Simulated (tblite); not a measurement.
# C2H10O2SSi2: the cost of one run

Computed with tblite 0.8.0 and PySCF 2.14.0, with density-fitted response routines of our own, on a single molecule in the gas phase. Atoms count from 0, in the outputs and in this text.

## (1) Starting geometry

17 atoms, charge 0, multiplicity 1; geometry from: force field or distance geometry start.

Bonds of the start (Å): C0–S1 1.80, S1–Si2 2.19, Si2–O3 1.65, O3–C4 1.35, C4–O5 1.34, O5–Si6 1.67, C0–H7 1.11, C0–H8 1.10, C0–H9 1.09, Si2–H10 1.45, Si2–H11 1.49, C4–H12 1.13, C4–H13 1.14, Si6–H14 1.44, Si6–H15 1.49, Si6–H16 1.50.

## (2) Geometry optimisation with GFN2-xTB

Job settings and geometry (Å):

```
{"job": {"kind": "relax", "xc": "GFN2-xTB", "basis": "xTB"}, "charge": 0, "multiplicity": 1}
C     -3.349500     1.104000     0.531800
S     -2.668900    -0.542400     0.266300
Si    -0.548500    -0.310200    -0.229700
O      0.259700    -1.367700     0.746200
C      1.545500    -1.717400     0.505000
O      2.488500    -0.758800     0.508500
Si     2.473000     0.542000    -0.531500
H     -3.854300     1.092600     1.520200
H     -2.604400     1.912100     0.559400
H     -4.052300     1.316700    -0.280400
H     -0.231600     1.100800    -0.101300
H     -0.444000    -0.659900    -1.675600
H      1.632200    -2.413100    -0.386900
H      1.832800    -2.436300     1.340800
H      1.652000     0.457300    -1.716700
H      3.842600     0.931700    -0.979300
H      2.019900     1.760600     0.212400
```

Started as:

```console
$ OMP_NUM_THREADS=1 python probes_run.py task.json out
```

The driver reads the jobs from task.json and runs them one after another.

**Question.** How long does this first job take on 1 thread of Intel Xeon at 2.50GHz, shared host, and how much memory does it need?

About 5.2 s, with a peak of 0.18 GiB.
